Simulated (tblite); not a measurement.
# CH4N2OSi (SMILES N#C[SiH](N)O) at IPEA1-xTB

Aim: the vertical ionisation energy of CH4N2OSi at IPEA1-xTB, from 2 runs. 

The results are computed with tblite 0.8.0.

32 further runs of the same task are left out: 32 set aside as unsound or not needed.

### Step 1. Starting point

CH4N2OSi has 9 atoms, charge 0, and is taken as a singlet. SMILES: `N#C[SiH](N)O`. The shape is that of a GFN2-xTB optimisation. This is one conformer, not always the lowest.

Bond lengths: N1–C2 1.145 Å, C2–Si3 1.874 Å, Si3–N4 1.722 Å, Si3–O5 1.618 Å, Si3–H6 1.457 Å, N4–H7 1.008 Å, N4–H8 1.007 Å, O5–H9 0.953 Å. Some angles: N1–C2–Si3 178.4°, C2–Si3–N4 102.0°, C2–Si3–O5 112.7°, N4–Si3–O5 110.0°, C2–Si3–H6 109.4°, N4–Si3–H6 121.1°, O5–Si3–H6 101.9°, Si3–N4–H7 118.9°, Si3–N4–H8 119.6°, Si3–O5–H9 122.1°.

### Step 2. Energy and forces at IPEA1-xTB

File input.xyz:

```xyz
9

N      2.191590    -0.756900     1.703920
C      1.414690    -0.293930     1.001880
Si     0.178550     0.466290    -0.184220
N     -0.674080    -0.919520    -0.747790
O     -0.843070     1.486960     0.546370
H      0.874860     1.350260    -1.109270
H     -1.483110    -0.788360    -1.333970
H     -0.160330    -1.732160    -1.046420
H     -1.499100     1.187360     1.169510
```

File xtb_job.py:

```python
# IPEA1-xTB energy and gradient
import json
import numpy as np
from tblite.interface import Calculator
from tblite.interface import symbols_to_numbers

symbols = list(map(str, np.loadtxt("input.xyz", skiprows=2, usecols=0, dtype=str, ndmin=1)))
numbers = np.array(symbols_to_numbers(symbols))
positions = np.loadtxt("input.xyz", skiprows=2, usecols=(1, 2, 3), ndmin=2) / 0.52917721

tb = Calculator("IPEA1-xTB", numbers, positions, charge=0, uhf=0)
tb.set("accuracy", 0.1)
tb.add("spin-polarization", 1.0)
wfn = tb.singlepoint()

print(f"Total energy: {wfn.get('energy') * 627.5095:.8f} kcal/mol")
eps = np.atleast_2d(wfn.get("orbital-energies")) * 27.211386
occ = np.atleast_2d(wfn.get("orbital-occupations"))
filled = occ.sum(axis=0) if eps.shape[0] == 1 else occ[0]
homo = np.nonzero(filled > 0.5)[0].max()
print(f"HOMO {eps[0, homo]:.4f} eV")
if homo + 1 < eps.shape[1]:
    print(f"LUMO {eps[0, homo + 1]:.4f} eV, gap {eps[0, homo + 1] - eps[0, homo]:.4f} eV")
mu = wfn.get("dipole") * 2.541746
print(f"dipole: {np.linalg.norm(mu):.4f} D, components " + " ".join(f"{c:.4f}" for c in mu))
q = wfn.get("charges")
g = wfn.get("gradient")
print("atom     charge      dE/dx        dE/dy        dE/dz   (Eh/bohr)")
for i, s in enumerate(symbols):
    print(f"{s:<2}{i + 1:<3} {q[i]:9.4f} {g[i, 0]:12.7f} {g[i, 1]:12.7f} {g[i, 2]:12.7f}")
print(f"gradient norm {np.linalg.norm(g):.6f} Eh/bohr")
out = {k: np.asarray(wfn.get(k)).tolist() for k in ("energy", "gradient", "charges", "dipole", "orbital-energies", "orbital-occupations")}
out.update(symbols=symbols, positions=(positions * 0.529177210903).tolist())
json.dump(out, open("results.json", "w"))
```

Launch:

```console
$ python xtb_job.py
```

What it wrote:

```text
------------------------------------------------------------
  cycle        total energy    energy error   density error
------------------------------------------------------------
      1     -18.44263328530  -1.8719079E+01   4.4198255E-01
      2     -18.41152712565   3.1106160E-02   3.5211092E-01
      3     -18.66297104049  -2.5144391E-01   2.2773935E-01
      4     -18.97226793422  -3.0929689E-01   6.6998579E-02
      5     -18.99355623453  -2.1288300E-02   1.5649797E-02
      6     -18.99471388124  -1.1576467E-03   7.4274632E-03
      7     -18.99515282969  -4.3894845E-04   1.2885430E-03
      8     -18.99516048370  -7.6540049E-06   5.3256815E-04
      9     -18.99516121537  -7.3167669E-07   3.8852554E-04
     10     -18.99516246421  -1.2488373E-06   9.7382432E-05
     11     -18.99516255844  -9.4234842E-08   7.4170785E-06
     12     -18.99516255879  -3.4553338E-10   9.5023465E-07
------------------------------------------------------------

 total:                                   0.020 sec
Total energy: -11919.64495968 kcal/mol
HOMO -12.0409 eV
LUMO -6.6235 eV, gap 5.4174 eV
dipole: 5.0827 D, components -4.1439 -0.3535 -2.9218
atom     charge      dE/dx        dE/dy        dE/dz   (Eh/bohr)
N 1     -0.2501   -0.0098672    0.0064758   -0.0102257
C 2      0.0798    0.0126065   -0.0088629    0.0164051
Si3      0.2485    0.0086990   -0.0225080   -0.0115964
N 4     -0.3373   -0.0210690   -0.0234910   -0.0005215
O 5     -0.3059   -0.0175506    0.0306618    0.0109623
H 6     -0.0357    0.0066314    0.0105936   -0.0081627
H 7      0.1820    0.0124499    0.0068854    0.0045165
H 8      0.1744    0.0016625    0.0139610    0.0030958
H 9      0.2443    0.0064376   -0.0137157   -0.0044732
gradient norm 0.068804 Eh/bohr
```

Run time: 0.37 s. Hardware: 1 thread of Intel Xeon at 2.50GHz (Skylake/Cascade Lake), shared host.

### Step 3. The doublet cation, same level

File geom.xyz:

```xyz
9

N      2.191590    -0.756900     1.703920
C      1.414690    -0.293930     1.001880
Si     0.178550     0.466290    -0.184220
N     -0.674080    -0.919520    -0.747790
O     -0.843070     1.486960     0.546370
H      0.874860     1.350260    -1.109270
H     -1.483110    -0.788360    -1.333970
H     -0.160330    -1.732160    -1.046420
H     -1.499100     1.187360     1.169510
```

File calc.py:

```python
import json
import numpy as np
from tblite.interface import Calculator
from tblite.interface import symbols_to_numbers

symbols = list(map(str, np.loadtxt("geom.xyz", skiprows=2, usecols=0, dtype=str, ndmin=1)))
numbers = np.array(symbols_to_numbers(symbols))
positions = np.loadtxt("geom.xyz", skiprows=2, usecols=(1, 2, 3), ndmin=2) / 0.52917721

xtb = Calculator("IPEA1-xTB", numbers, positions, charge=1, uhf=1)
xtb.set("verbosity", 0)
xtb.set("accuracy", 0.1)
xtb.add("spin-polarization", 1.0)
res = xtb.singlepoint()

print(f"E(total): {res.get('energy'):.8f} Eh")
eps = np.atleast_2d(res.get("orbital-energies")) * 27.211386
occ = np.atleast_2d(res.get("orbital-occupations"))
filled = occ.sum(axis=0) if eps.shape[0] == 1 else occ[0]
homo = np.nonzero(filled > 0.5)[0].max()
print(f"HOMO {eps[0, homo]:.4f} eV")
if homo + 1 < eps.shape[1]:
    print(f"LUMO {eps[0, homo + 1]:.4f} eV, gap {eps[0, homo + 1] - eps[0, homo]:.4f} eV")
mu = res.get("dipole") * 2.541746
print(f"|mu|: {np.linalg.norm(mu):.4f} D, components " + " ".join(f"{c:.4f}" for c in mu))
q = res.get("charges")
g = res.get("gradient")
print("atom     charge      dE/dx        dE/dy        dE/dz   (Eh/bohr)")
for i, s in enumerate(symbols):
    print(f"{s:<2}{i + 1:<3} {q[i]:9.4f} {g[i, 0]:12.7f} {g[i, 1]:12.7f} {g[i, 2]:12.7f}")
print(f"gradient norm {np.linalg.norm(g):.6f} Eh/bohr")
out = {k: np.asarray(res.get(k)).tolist() for k in ("energy", "gradient", "charges", "dipole", "orbital-energies", "orbital-occupations")}
out.update(symbols=symbols, positions=(positions * 0.529177210903).tolist())
json.dump(out, open("results.json", "w"))
```

Launch:

```console
$ python calc.py
```

What it wrote:

```text
E(total): -18.45659680 Eh
HOMO -17.5580 eV
LUMO -11.5970 eV, gap 5.9610 eV
|mu|: 4.3083 D, components -1.9302 -0.0017 -3.8517
atom     charge      dE/dx        dE/dy        dE/dz   (Eh/bohr)
N 1     -0.0952    0.0061469   -0.0023097    0.0038030
C 2      0.1453   -0.0072126   -0.0001732    0.0000971
Si3      0.4553    0.0225227   -0.0358468   -0.0311440
N 4     -0.2134   -0.0260771   -0.0230731    0.0133318
O 5     -0.2570   -0.0301273    0.0387213    0.0161667
H 6      0.1548    0.0039952    0.0126169   -0.0007326
H 7      0.2577    0.0176785    0.0093088    0.0022062
H 8      0.2479    0.0013030    0.0171998    0.0034028
H 9      0.3046    0.0117707   -0.0164440   -0.0071309
gradient norm 0.090989 Eh/bohr
```

Wall time 0.27 s (1 thread of Intel Xeon at 2.50GHz (Skylake/Cascade Lake), shared host).

### Step 4. Outcome

Level: IPEA1-xTB.

| quantity | value |
| --- | --- |
| singlet CH4N2OSi: total energy | -18.99516 Eh |
| singlet CH4N2OSi: dipole moment | 5.08 D |
| singlet CH4N2OSi: HOMO energy | -12.04 eV |
| singlet CH4N2OSi: LUMO energy | -6.62 eV |
| singlet CH4N2OSi: HOMO–LUMO gap | 5.42 eV |
| singlet CH4N2OSi: largest force on an atom | 1.902 eV/Å |
| doublet cation: total energy | -18.45660 Eh |
| doublet cation: HOMO energy (as the program lists it) | -17.56 eV |
| doublet cation: LUMO energy (as the program lists it) | -11.60 eV |
| doublet cation: largest force on an atom | 2.703 eV/Å |
| vertical ionisation energy (to the doublet cation) | 14.655 eV |

What this shows: Removing an electron at fixed nuclei costs 14.66 eV (1414 kJ/mol). The largest force (singlet CH4N2OSi) is 1.90 eV/Å: the shape isn't a stationary point for this species at this level. xTB total energies overstate such differences by several eV unless an empirical shift is taken off; none is applied here. Mulliken charges (singlet CH4N2OSi) run from -0.34 on N4 to +0.25 on Si3.
